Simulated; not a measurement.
# MgS3: one candidate structure

Where does MgS3 go from the start given, LaBr3 type (P6_3/m, No. 176)?

Computed with an electronic-structure code (DFT PBE, scalar-relativistic, plane waves, PAW, unless a step's input says otherwise).

**1. Starting point**

Symmetry: P6_3/m, No. 176, hexagonal system. Conventional cell: a = 6.747 Å, b = 6.747 Å, c = 3.822 Å, α = 90.00°, β = 90.00°, γ = 120.00°. Around Mg (site symmetry -6) lie 9 S at 2.62 to 2.67 Å. Around S (site symmetry m) lie 3 Mg at 2.62 to 2.67 Å.

As a file:

```xyz
8
Lattice="6.7468 0.0000 0.0000 -3.3734 5.8429 0.0000 0.0000 0.0000 3.8219" Properties=species:S:1:pos:R:3 pbc="T T T"
Mg    0.0000    3.8953    0.9555
Mg    3.3734    1.9476    2.8664
S     1.5900    1.7457    0.9555
S    -0.7168    2.2499    2.8664
S     4.4399    0.5041    0.9555
S     1.7834    4.0972    2.8664
S     4.0903    3.5930    0.9555
S    -1.0665    5.3388    2.8664
```

**2. Quick check of gap, pressure and forces**

File input.yaml:

```yaml
crystal:
  lattice:
    - [6.7468049631, 0.0, 0.0]
    - [-3.3734024815, 5.8429044924, 0.0]
    - [0.0, 0.0, 3.8219299773]
  atoms:
    - { symbol: Mg, position: [0.3333333333, 0.6666666667, 0.25] }
    - { symbol: Mg, position: [0.6666666667, 0.3333333333, 0.75] }
    - { symbol: S, position: [0.38506, 0.29878, 0.25] }
    - { symbol: S, position: [0.08628, 0.38506, 0.75] }
    - { symbol: S, position: [0.70122, 0.08628, 0.25] }
    - { symbol: S, position: [0.61494, 0.70122, 0.75] }
    - { symbol: S, position: [0.91372, 0.61494, 0.25] }
    - { symbol: S, position: [0.29878, 0.91372, 0.75] }
basis:
  ecutwfc: 420
kpoints:
  mp_grid: { grid: [3, 3, 6] }
hamiltonian:
  xc: pbe
scf:
  occupations: { method: gaussian, width: 0.1 }
  lower_state_search: "off"
output:
  forces: true
  stress: true
  eigenvalues: true
```

Run with:

```bash
$ dft run input.yaml --threads 1 --pin off --max-ram 2560MiB --backend cpu --events-out ev --progress --plain --runs-dir out
```

The log of the run, cut to the lines that bear on the results:

```text
Warning: RAYON_NUM_THREADS=1 ignored (pool sized by the plan → 1); use --threads N
[...]
Pseudopotentials: kind: paw
Pseudopotential: Mg, paw, valence charge 10, recommended cutoff 420 eV (normal), Mg.paw
Pseudopotential: S, paw, valence charge 6, recommended cutoff 420 eV (normal), S.paw
Functional definition: PBE
[...]
Crystal: 8 atoms, lattice volume = 150.664 Å³
Basis set: ecut = 420 eV, 2929 PW (Γ), exchange–correlation on 96×96×54 points (8 copies of the dense FFT grid, shifted against one another)
Bands: 36, of which v1, the nominal top of the filled ones, is band 28 counted from 1 (27 counted from 0)
Symmetry: 12 space group operations
Space group: P63/m (ITA 176), of the structure as read, at distance tolerance 5.3e-5 Å
[...]
Entropy (-TS):   -0.052705 eV (-6.588 meV/atom)
Fermi energy:    6.168112 eV
[...]
--- Forces (eV/Å), atoms counted from 1 ---
  atom   1  Mg     0.00000000    -0.00000000     0.00000000
  atom   2  Mg    -0.00000000     0.00000000    -0.00000000
  atom   3  S     -0.78263991    -0.03996427    -0.00000000
  atom   4  S     -0.35670988    -0.69776818     0.00000000
  atom   5  S      0.42593003    -0.65780391    -0.00000000
  atom   6  S      0.78263991     0.03996427     0.00000000
  atom   7  S      0.35670988     0.69776818    -0.00000000
  atom   8  S     -0.42593003     0.65780391     0.00000000
[...]
--- Stress (GPa, compression-positive) ---
        1.538263       0.000000       0.000000
       -0.000000       1.538263       0.000000
        0.000000       0.000000      -0.688795
  P = ⅓ Tr σ = 0.7959 GPa (7.959 kbar)
--- Band table (eV; the first three rows and the last of 12) ---
[...]
```

Wall time 2 s (1 thread of Intel Xeon 6975P-C (Granite Rapids), shared host); peak memory 0.42 GiB.

From the probe: pressure 0.8 GPa, largest force 0.78 eV/Å, gap on this mesh none (metal). Stress or forces are large, so a loose relaxation on a coarse mesh comes first.

(Part 1 of 4 ends here.)
